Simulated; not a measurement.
# Co2Pb: one candidate structure, part 4 of 4

Where does Co2Pb go from the start given, cubic Laves (C15) type (Fd-3m, No. 227)?

DFT r2SCAN, scalar-relativistic, plane waves, PAW. The steps go on from the part before.

## 5. Changed: ecutrho_ratio 9, occupations.method tetrahedron, width left out

Input file input.yaml:

```yaml
crystal:
  lattice:
    - [0.0, 3.6276143973, 3.6276143973]
    - [3.6276143973, 0.0, 3.6276143973]
    - [3.6276143973, 3.6276143973, 0.0]
  atoms:
    - { symbol: Co, position: [0.125, 0.125, 0.125], spin: 2.03 }
    - { symbol: Co, position: [0.625, 0.125, 0.125], spin: 2.03 }
    - { symbol: Co, position: [0.125, 0.125, 0.625], spin: 2.03 }
    - { symbol: Co, position: [0.125, 0.625, 0.125], spin: 2.03 }
    - { symbol: Pb, position: [0.5, 0.5, 0.5] }
    - { symbol: Pb, position: [0.75, 0.75, 0.75] }
basis:
  ecutwfc: 500
  ecutrho_ratio: 9
kpoints:
  mp_grid: { grid: [10, 10, 10] }
hamiltonian:
  xc: r2scan
scf:
  occupations: { method: tetrahedron }
output:
  forces: true
  eigenvalues: true
  stress: true
magnetization:
  spin_polarized: true
```

The run is started by

```bash
dft run input.yaml --threads 1 --pin off --max-ram 2560MiB --backend cpu --events-out ev --progress --plain --runs-dir out
```

What it wrote:

```text
Warning: output.forces, output.stress, relax.cell or npt_langevin: where a Kohn–Sham band that disperses or a degenerate level is filled in part under the method tetrahedron, the forces or the stress that this run publishes need not agree with its energy (scf.occupations.method in the input reference, under Limitations); prefer a smearing scheme for the forces or the stress
Warning: RAYON_NUM_THREADS=1 ignored (pool sized by the plan → 1); use --threads N
Engine: dft, x86_64-unknown-linux-gnu
Pseudopotentials: kind: paw
Pseudopotential: Co, paw, valence charge 17, recommended cutoff 500 eV (meta_gga), Co.paw
Pseudopotential: Pb, paw, valence charge 14, recommended cutoff 500 eV (meta_gga), Pb.paw
Functional definition: r2SCAN
  parameter k0 = 0.174
  parameter k1 = 0.065
  parameter a1 = 4.9479
  exchange = r2scan_x(k0 = k0, k1 = k1, a1 = a1)
  correlation = r2scan_c
Crystal: 6 atoms, lattice volume = 95.476 Å³
Basis set: ecut = 500 eV, 2421 PW (Γ), exchange–correlation on 240×240×240 points (64 copies of the dense FFT grid, shifted against one another)
Bands: 63, of which v1, the nominal top of the filled ones, is band 48 counted from 1 (47 counted from 0)
Symmetry: 48 space group operations
Space group: Fd-3m (ITA 227), of the structure as read, at distance tolerance 4.6e-5 Å
Magnetic group: BNS 227.128 (UNI 1630), of the structure as read, at distance tolerance 4.6e-5 Å
k-points: 47 of 1000
Non-local potential: Co, projectors of the file, l = 0: 3, l = 1: 2, l = 2: 3, l = 3: 1
Non-local potential: Pb, projectors of the file, l = 0: 2, l = 1: 2, l = 2: 2, l = 3: 2
PAW form: soft (Blöchl's): semilocal exchange-correlation on the pseudo side does not see the compensation charge
PAW frozen core: Co, regenerated for the run's functional (the file was generated under x = pbe(κ = 0.804, μ = 0.2195149727645171), c = pbe(β = 0.06672455060314922))
PAW frozen core: Pb, regenerated for the run's functional (the file was generated under x = pbe(κ = 0.804, μ = 0.2195149727645171), c = pbe(β = 0.06672455060314922))
PAW one-centre angular grid: Co, 590 points (default); XC on 160 Gauss nodes
PAW one-centre angular grid: Pb, 590 points (default); XC on 160 Gauss nodes
Initial density: superposition of atomic densities (chi_scale 0.1, normalization cell)
Starting moments: Σ|m| = 8.12 μB on 4 of 6 sites
Initial wavefunctions: pseudopotential atomic-orbital guess
Functional: x = r2scan, c = r2scan; τ floored in thin density (d = 2e-4 eV/Å³)
SCF iter   1: F=—  HF=-44366.374708 eV  |F-HF|=—  |Δ(HF+E_count)|=         —  Δρ=8.93e-2 (↑4.35e-2 ↓8.93e-2)  dr2=1.91e1  dr2_τ=2.64e-1  dr2_m=7.48e-1  M=5.783 μB ∫|m|=6.089 μB  β_m=0.30  ethr=3.10e-3  ⟨swp⟩=6.4  Hψ=22629  notcnv=0  defer=25
preconditioner: auto → Kerker (q_TF=auto, 2.731 Å⁻¹)  [metal: no gap  n_scr=26 (ndim 8)  ℏωp=30.4 eV  f_vac=0.000]
spin=Collinear: Kerker preconditioning applied to the charge; magnetization (m = ρ↑ − ρ↓) channel mixes plain (no charge-response kernel on spin).
SCF iter   2: F=—  HF=-44364.855678 eV  |F-HF|=—  |Δ(HF+E_count)|=    1.52e0  Δρ=3.19e-2 (↑1.54e-2 ↓3.19e-2)  dr2=2.44e0  dr2_τ=3.13e-2  dr2_m=2.31e-1  M=6.978 μB ∫|m|=7.277 μB  β_m=1.00  ethr=3.10e-3  ⟨swp⟩=3.0  Hψ=10225  notcnv=0  defer=585  κ⁻¹=1.0e0(r=1)
SCF iter   3: F=—  HF=-44364.859794 eV  |F-HF|=—  |Δ(HF+E_count)|=   4.12e-3  Δρ=1.62e-2 (↑1.34e-2 ↓1.62e-2)  dr2=1.78e0  dr2_τ=8.00e-3  dr2_m=3.34e-2  M=6.906 μB ∫|m|=7.574 μB  β_m=1.00  ethr=2.54e-3  ⟨swp⟩=2.1  Hψ=7672  notcnv=0  defer=567  κ⁻¹=9.4e-3(r=2)
SCF iter   4: F=—  HF=-44364.613897 eV  |F-HF|=—  |Δ(HF+E_count)|=   2.46e-1  Δρ=2.18e-2 (↑1.05e-2 ↓2.18e-2)  dr2=1.41e-1  dr2_τ=7.58e-3  dr2_m=2.06e-1  M=7.389 μB ∫|m|=8.182 μB  β_m=1.00  ethr=1.85e-3  ⟨swp⟩=3.1  Hψ=8680  notcnv=0  defer=567  κ⁻¹=2.3e-4(r=3)
SCF iter   5: F=—  HF=-44364.676053 eV  |F-HF|=—  |Δ(HF+E_count)|=   6.22e-2  Δρ=1.10e-2 (↑4.81e-3 ↓1.10e-2)  dr2=1.66e-1  dr2_τ=1.59e-3  dr2_m=1.54e-2  M=7.498 μB ∫|m|=8.367 μB  β_m=1.00  ethr=1.47e-4  ⟨swp⟩=2.4  Hψ=7758  notcnv=0  defer=559  κ⁻¹=1.7e-4(r=4)
SCF iter   6: F=—  HF=-44364.768424 eV  |F-HF|=—  |Δ(HF+E_count)|=   9.24e-2  Δρ=4.49e-3 (↑1.89e-3 ↓4.49e-3)  dr2=9.22e-3  dr2_τ=2.90e-4  dr2_m=4.49e-3  M=7.476 μB ∫|m|=8.380 μB  β_m=1.20  ethr=1.47e-4  ⟨swp⟩=2.5  Hψ=9106  notcnv=0  defer=559
Mixer restart at iter 6: flushing history
spin-set hold released at iteration 6 (site moments contracting): the magnetisation degrees of freedom join the quasi-Newton model from the next iteration; the mixer history was flushed
SCF iter   7: F=—  HF=-44364.847735 eV  |F-HF|=—  |Δ(HF+E_count)|=   7.93e-2  Δρ=3.40e-3 (↑2.24e-3 ↓3.40e-3)  dr2=1.17e-2  dr2_τ=1.88e-4  dr2_m=1.93e-3  M=7.514 μB ∫|m|=8.444 μB  β_m=1.20  ethr=9.60e-6  ⟨swp⟩=3.0  Hψ=10778  notcnv=0  defer=563  κ⁻¹=1.0e0(r=1)
SCF iter   8: F=—  HF=-44364.872476 eV  |F-HF|=—  |Δ(HF+E_count)|=   2.47e-2  Δρ=2.94e-3 (↑2.01e-3 ↓2.94e-3)  dr2=9.11e-3  dr2_τ=1.49e-4  dr2_m=1.07e-3  M=7.528 μB ∫|m|=8.465 μB  β_m=1.20  ethr=9.60e-6  ⟨swp⟩=2.0  Hψ=6241  notcnv=0  defer=563  κ⁻¹=4.5e-2(r=2)
SCF iter   9: F=—  HF=-44364.969701 eV  |F-HF|=—  |Δ(HF+E_count)|=   9.72e-2  Δρ=2.26e-3 (↑1.51e-3 ↓2.26e-3)  dr2=2.57e-3  dr2_τ=7.16e-5  dr2_m=1.69e-4  M=7.596 μB ∫|m|=8.561 μB  β_m=1.20  ethr=9.49e-6  ⟨swp⟩=3.0  Hψ=11507  notcnv=0  defer=563  κ⁻¹=3.9e-3(r=3)
[... 16 lines left out ...]
SCF 1 converged in 25 iterations: F = -44365.042949 eV  dr2 = 6.39e-9
Initial density: read from a saved state, or passed on in memory by an earlier SCF of this step, an earlier step, the calling program or the single point that the run made first
Starting moments: Σ|m| = 8.12 μB on 4 of 6 sites; this step starts from the density that it was given
Initial wavefunctions: those read from a saved state, or passed on in memory by an earlier step or the calling program
[... 2 lines left out ...]
preconditioner: auto → Kerker (q_TF=auto, 2.731 Å⁻¹)  [metal: Δε(μ)=0.007 eV  Ē_g=12.601 eV  σ=0.100 eV  W_gap=0.02  n_scr=26 (ndim 8)  ℏωp=30.4 eV  f_vac=0.000  D(μ)=6.19/eV (n_scr^D=58)]
spin=Collinear: Kerker preconditioning applied to the charge; magnetization (m = ρ↑ − ρ↓) channel mixes plain (no charge-response kernel on spin).
[... 7 lines left out ...]
SCF 2 converged in 8 iterations: F = -44365.152819 eV  dr2 = 6.23e-6
Symmetry: 12 space group operations
k-points: 116 of 1000
[... 2 lines left out ...]
preconditioner: auto → Kerker (q_TF=auto, 2.731 Å⁻¹)  [metal: Δε(μ)=0.011 eV  Ē_g=12.583 eV  σ=0.100 eV  W_gap=0.03  n_scr=26 (ndim 8)  ℏωp=30.4 eV  f_vac=0.000  D(μ)=7.35/eV (n_scr^D=64)]
spin=Collinear: Kerker preconditioning applied to the charge; magnetization (m = ρ↑ − ρ↓) channel mixes plain (no charge-response kernel on spin).
[... 6 lines left out ...]
SCF iter   8: F=-44365.152846 eV  HF=-44365.152846 eV  |F-HF|=7.51e-8  |Δ(HF+E_count)|=   1.63e-7  Δρ=6.17e-6 (↑4.80e-6 ↓6.17e-6)  dr2=3.04e-8  dr2_τ=7.34e-10  dr2_m=1.90e-9  M=7.501 μB ∫|m|=8.448 μB  ethr=5.79e-11  ⟨swp⟩=3.0  Hψ=30733  notcnv=0
SCF 3 converged in 8 iterations: F = -44365.152846 eV  dr2 = 3.04e-8
Symmetry: 16 space group operations
k-points: 102 of 1000
iter 1 solved again at ethr=6.48e-9 eV; its pass at ethr=1.04e-6 eV (dr2=6.22e-6 eV) is discarded
SCF iter   1: F=—  HF=-44365.152806 eV  |F-HF|=—  |Δ(HF+E_count)|=         —  Δρ=1.12e-4 (↑5.98e-5 ↓1.12e-4)  dr2=6.22e-6  dr2_τ=1.24e-7  dr2_m=2.44e-6  M=7.503 μB ∫|m|=8.451 μB  ethr=6.48e-9  ⟨swp⟩=1.0  Hψ=54569  notcnv=0
spin=Collinear: Kerker preconditioning applied to the charge; magnetization (m = ρ↑ − ρ↓) channel mixes plain (no charge-response kernel on spin).
SCF iter   2: F=—  HF=-44365.152828 eV  |F-HF|=—  |Δ(HF+E_count)|=   2.17e-5  Δρ=9.48e-5 (↑1.43e-5 ↓9.48e-5)  dr2=2.18e-6  dr2_τ=6.32e-8  dr2_m=1.74e-6  M=7.503 μB ∫|m|=8.450 μB  β_m=1.20  ethr=6.48e-9  ⟨swp⟩=4.2  Hψ=31017  notcnv=0
SCF iter   3: F=—  HF=-44365.152831 eV  |F-HF|=—  |Δ(HF+E_count)|=   3.18e-6  Δρ=5.24e-5 (↑3.99e-5 ↓5.24e-5)  dr2=1.55e-6  dr2_τ=4.88e-8  dr2_m=1.23e-7  M=7.502 μB ∫|m|=8.450 μB  β_m=1.20  ethr=2.27e-9  ⟨swp⟩=2.0  Hψ=23571  notcnv=0  κ⁻¹=1.0e0(r=1)
SCF iter   4: F=—  HF=-44365.152834 eV  |F-HF|=—  |Δ(HF+E_count)|=   3.47e-6  Δρ=4.17e-5 (↑2.97e-5 ↓4.17e-5)  dr2=9.04e-7  dr2_τ=2.65e-8  dr2_m=6.54e-8  M=7.502 μB ∫|m|=8.450 μB  β_m=1.20  ethr=1.62e-9  ⟨swp⟩=2.0  Hψ=15420  notcnv=0  κ⁻¹=1.1e-1(r=2)
SCF iter   5: F=—  HF=-44365.152840 eV  |F-HF|=—  |Δ(HF+E_count)|=   5.87e-6  Δρ=2.65e-5 (↑1.96e-5 ↓2.65e-5)  dr2=3.61e-7  dr2_τ=1.07e-8  dr2_m=2.31e-8  M=7.502 μB ∫|m|=8.449 μB  β_m=1.20  ethr=9.42e-10  ⟨swp⟩=2.0  Hψ=22391  notcnv=0  κ⁻¹=7.3e-3(r=3)
SCF iter   6: F=—  HF=-44365.152843 eV  |F-HF|=—  |Δ(HF+E_count)|=   3.16e-6  Δρ=1.94e-5 (↑1.22e-5 ↓1.94e-5)  dr2=1.71e-7  dr2_τ=3.44e-9  dr2_m=3.86e-8  M=7.501 μB ∫|m|=8.449 μB  β_m=1.20  ethr=3.76e-10  ⟨swp⟩=2.1  Hψ=20802  notcnv=0  κ⁻¹=5.9e-3(r=4)
SCF iter   7: F=—  HF=-44365.152845 eV  |F-HF|=—  |Δ(HF+E_count)|=   2.04e-6  Δρ=8.73e-6 (↑6.22e-6 ↓8.73e-6)  dr2=5.55e-8  dr2_τ=1.42e-9  dr2_m=5.72e-9  M=7.501 μB ∫|m|=8.448 μB  β_m=1.20  ethr=1.04e-10  ⟨swp⟩=3.9  Hψ=34578  notcnv=0  κ⁻¹=2.3e-3(r=5)
SCF iter   8: F=-44365.152846 eV  HF=-44365.152846 eV  |F-HF|=7.51e-8  |Δ(HF+E_count)|=   1.63e-7  Δρ=6.16e-6 (↑4.81e-6 ↓6.16e-6)  dr2=3.04e-8  dr2_τ=7.34e-10  dr2_m=1.89e-9  M=7.501 μB ∫|m|=8.448 μB  ethr=5.79e-11  ⟨swp⟩=3.0  Hψ=27091  notcnv=0
SCF 4 converged in 8 iterations: F = -44365.152846 eV  dr2 = 3.04e-8
this state was not tested for a lower state beside it, because cold or Methfessel-Paxton smearing, or corrected tetrahedra, fill the levels in a way that the test cannot read (fill_not_monotonic; see scf.lower_state_search)
SCF converged after 25 iterations
Magnetization: 7.6624 μB (51.8312 up, 44.1688 down)
Absolute magnetization: 8.4890 μB (∫|ρ↑−ρ↓|, with the PAW one-centre terms)
Spin contamination: 0.3244 ħ² per cell (⟨S²⟩ above its minimum at these occupations)
Per-site moments (μB) at R_I (Å): [(1.9898936744833742, 1.058108180192572), (1.9898936744833748, 1.058108180192572), (1.9898936744833717, 1.058108180192572), (1.9898936744833737, 1.058108180192572), (-0.006073133930986539, 1.2407418209933323), (-0.0060731339309873815, 1.240741820993332)]
Free energy (F): -44365.042949 eV
Harris-Foulkes:  -44365.042949 eV  (|F-HF|=1.02e-7)
Internal energy: -44365.042856 eV  (E = F + TS)
E sigma→0 (E₀):  -44365.042949 eV
Entropy (-TS):   -0.000092 eV (-0.015 meV/atom)
Fermi energy:    15.980841 eV
--- Per-component energies (eV) ---
  E_band       = -1223.747358
  E_kinetic    = 2387.349073
  E_local      = -15246.204130  (includes V_loc(G=0)·N_el)
  E_nonlocal   = 2550.032746
  E_hartree    = 6476.969644
  E_xc         = -1039.314666
  E_vxc        = -1198.976322  (∫ρ·V_xc dr)
  E_paw        = -26983.604191  (= ΣΔE_a)
  E_vpaw       = -2749.114941  (= ΣTr[D̂ρ^β])
  E_aug_tail   = -0.000011  (compensation charges beyond the density's cutoff)
  E_vtau       = 79.221891  (kinetic-family band-sum trace: ∫τ·v_τ [+ j·A + Jᵃ·Aᵃ] dr)
  E_ewald      = -12511.021503
  E_core_change = 0.750180  (= ΣΔE_core)
  E_smearing   = -0.000092  (= −TS)
  E_closure    = 0.000000  (closes the sum)
  Σ components = -44365.042949   (vs F -44365.042949, Δ=0.00e0)
--- Forces (eV/Å), atoms counted from 1 ---
  atom   1  Co     0.00000000    -0.00000000    -0.00000000
  atom   2  Co     0.00000000    -0.00000000    -0.00000000
  atom   3  Co     0.00000000    -0.00000000     0.00000000
  atom   4  Co     0.00000000    -0.00000000     0.00000000
  atom   5  Pb    -0.00000000     0.00000000     0.00000000
  atom   6  Pb    -0.00000000    -0.00000000    -0.00000000
  max |Σ_I F_I| component: 7.40e-17 eV/Å
--- Stress (GPa, compression-positive) ---
        0.325039       0.000000      -0.000000
        0.000000       0.325039       0.000000
        0.000000      -0.000000       0.325039
  P = ⅓ Tr σ = 0.3250 GPa (3.250 kbar)
--- Band table (eV; the first three rows and the last of 94) ---
  k-point 0 ↑: bands = ["-84.4876", "-84.4645", "-84.4645", "-84.4645", "-46.6944", "-46.5368", "-46.5368", "-46.5368", "-46.1838", "-46.1838", "-46.1702", "-46.1702", "-46.1702", "-46.1183", "-46.1183", "-46.1183", "-1.9192", "-1.9192", "-1.9192", "-1.8966", "-1.8966", "-1.5657", "-1.5657", "-1.5657", "-1.5485", "-1.5485", "3.2701", "9.9632", "10.2508", "10.7385", "10.7385", "10.7385", "11.6103", "11.6103", "11.6103", "12.2139", "12.2139", "13.0103", "13.0103", "13.0103", "13.0987", "13.0987", "13.1398", "13.1398", "13.1398", "14.5701", "14.5701", "14.5701", "14.6924", "14.6924", "14.6924", "15.5182", "16.7156", "16.9997", "16.9997", "16.9997", "19.3662", "19.3662", "21.0792", "21.0792", "21.0792", "28.2300", "28.2300"]
  k-point 1 ↑: bands = ["-84.4872", "-84.4649", "-84.4645", "-84.4645", "-46.6914", "-46.5393", "-46.5366", "-46.5366", "-46.1832", "-46.1832", "-46.1708", "-46.1697", "-46.1697", "-46.1197", "-46.1197", "-46.1183", "-1.9335", "-1.9335", "-1.9169", "-1.8792", "-1.8792", "-1.5818", "-1.5818", "-1.5704", "-1.5344", "-1.5344", "3.3596", "9.6431", "9.9908", "10.7723", "10.7723", "11.1439", "11.6322", "11.6322", "11.7372", "12.2269", "12.2269", "12.9589", "12.9589", "13.0074", "13.0475", "13.0521", "13.0521", "13.1324", "13.1324", "13.9255", "14.3354", "14.3354", "14.5698", "14.9142", "14.9142", "16.0403", "16.4531", "16.9072", "16.9072", "17.7023", "19.3629", "19.3629", "21.5289", "21.5289", "21.5665", "27.3660", "27.7539"]
  k-point 2 ↑: bands = ["-84.4860", "-84.4661", "-84.4645", "-84.4645", "-46.6831", "-46.5463", "-46.5359", "-46.5359", "-46.1817", "-46.1817", "-46.1723", "-46.1679", "-46.1679", "-46.1237", "-46.1237", "-46.1183", "-1.9480", "-1.9480", "-1.9120", "-1.8574", "-1.8574", "-1.6017", "-1.6017", "-1.5817", "-1.5193", "-1.5193", "3.6236", "8.7957", "10.0464", "10.8729", "10.8729", "11.1771", "11.6863", "11.6863", "12.1783", "12.2700", "12.2700", "12.7545", "12.7545", "12.8176", "13.0000", "13.0166", "13.0166", "13.1190", "13.1190", "13.2945", "14.0865", "14.0865", "14.5691", "14.9654", "14.9654", "15.8716", "16.5810", "16.8474", "16.8474", "19.3223", "19.5371", "19.5371", "22.5762", "22.5762", "22.7779", "25.5986", "26.4081"]
  k-point 46 ↓: bands = ["-81.3063", "-81.3063", "-81.2928", "-81.2928", "-43.2689", "-43.2689", "-43.2178", "-43.2178", "-43.1906", "-43.1906", "-43.1877", "-43.1877", "-43.1579", "-43.1579", "-43.1354", "-43.1354", "-1.9778", "-1.9778", "-1.7966", "-1.7966", "-1.7117", "-1.7117", "-1.6545", "-1.6545", "-1.4468", "-1.4468", "5.9594", "5.9594", "9.7480", "9.7480", "12.8717", "12.8717", "13.4759", "13.4759", "13.7969", "13.7969", "13.9772", "13.9772", "14.7829", "14.7829", "14.9253", "14.9253", "15.4933", "15.4933", "16.0098", "16.0098", "16.6633", "16.6633", "16.8889", "16.8889", "17.4558", "17.4558", "18.3357", "18.3357", "22.4112", "22.4112", "22.7852", "22.7852", "23.7675", "23.7675", "24.3063", "24.3063", "26.6546"]
```

It took 4.4 min on 1 thread of Intel Xeon 6975P-C (Granite Rapids), shared host; peak memory 2.2 GiB.

| run | ending | energy change | pressure (GPa) | gap (eV) | abs. moment (μB) | force (eV/Å) | cycles | time |
| --- | --- | --- | --- | --- | --- | --- | --- | --- |
| step 4 | converged | 0 | 0.0 | 0.00 | 8.47 | 0.00 | - | 4.2 min |
| variant | converged | -1.1 meV/atom (σ→0) | 0.3 | 0.00 | 8.49 | 0.00 | 49 | 4.4 min |

Changing the numerical grids and smearing moves the energy by -1.1 meV/atom (σ→0 values).

## 6. Results

The summary covers parts 1 to 4. Changes of volume or cell count from the first structure of part 1.

Formation energies count from the elements, computed with the same settings in runs not shown here.

| quantity | value |
| --- | --- |
| cell (conventional) | a = 7.255 Å, b = 7.255 Å, c = 7.255 Å, α = 90.00°, β = 90.00°, γ = 90.00° |
| space group | Fd-3m (No. 227) |
| volume | 15.91 Å³/atom |
| gap on the mesh | none (metal) |
| formation energy from the elements | +0.463 eV/atom |
| largest moment | 1.98 μB |

In words: The space group stayed Fd-3m, and from the first guess the volume went from 17.12 to 15.91 Å³/atom. The formation energy of +0.46 eV/atom is positive, so the elements lie lower than this structure; another structure of the compound can lie lower. The magnetic state reached may not be the lowest one. Spin-orbit coupling is left out for Pb.
